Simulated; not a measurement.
# BiAs: the cost of one run

Program: an electronic-structure code. Level of theory: DFT PBE, scalar-relativistic, plane waves, PAW. These are calculated values, not measurements.

2 further runs of the same task are left out: 1 that didn't finish, 1 set aside as unsound or not needed.

## (1) The starting structure

Symmetry: P6_3mc, No. 186, hexagonal system. The conventional cell has a = 4.042 Å, b = 4.042 Å, c = 6.641 Å, α = 90.00°, β = 90.00°, γ = 120.00°. Al (site symmetry 3m) is surrounded by 4 As at 2.48 to 2.49 Å. As (site symmetry 3m) is surrounded by 4 Al at 2.48 to 2.49 Å.

As a file:

```cif
data_structure
_symmetry_space_group_name_H-M 'P6_3mc'
_symmetry_Int_Tables_number 186
_cell_length_a 4.0417
_cell_length_b 4.0417
_cell_length_c 6.6412
_cell_angle_alpha 90.000
_cell_angle_beta 90.000
_cell_angle_gamma 120.000
_cell_volume 93.95
loop_
_atom_site_label
_atom_site_type_symbol
_atom_site_symmetry_multiplicity
_atom_site_Wyckoff_symbol
_atom_site_fract_x
_atom_site_fract_y
_atom_site_fract_z
_atom_site_occupancy
Al1 Al 2 b 0.33333 0.66667 0.00070 1
As1 As 2 b 0.33333 0.66667 0.37530 1
```

It goes back to an entry of the Materials Project, which need not be the stable form.

This cell was relaxed beforehand with the same method: volume 23.49 Å³/atom, gap on the mesh 1.70 eV.

## (2) Al → Bi: the starting cell

BiAs starts from the relaxed positions of AlAs, with all lengths scaled by 1.074, a guess from tabulated radii.

## (3) Probe: one point at the start (BiAs)

input.yaml

```yaml
crystal:
  lattice:
    - [4.339983995, 0.0, 0.0]
    - [-2.1699919975, 3.7585363917, 0.0]
    - [0.0, 0.0, 7.1313821183]
  atoms:
    - { symbol: Bi, position: [0.3333333333, 0.6666666667, 0.0006951203] }
    - { symbol: Bi, position: [0.6666666667, 0.3333333333, 0.5006951203] }
    - { symbol: As, position: [0.3333333333, 0.6666666667, 0.3753048797] }
    - { symbol: As, position: [0.6666666667, 0.3333333333, 0.8753048797] }
basis:
  ecutwfc: 420
kpoints:
  mp_grid: { grid: [6, 6, 4] }
hamiltonian:
  xc: pbe
scf:
  occupations: { method: gaussian, width: 0.1 }
output:
  forces: true
  stress: true
  eigenvalues: true
```

Command:

```console
> dft run input.yaml --threads 1 --pin off --max-ram 2560MiB --backend cpu --events-out ev --progress --plain --runs-dir out
```

Q: Estimate wall time and peak memory on 1 thread of Intel Xeon Platinum 8488C (Sapphire Rapids), shared host.

About 5 s, with a peak of 0.42 GiB.
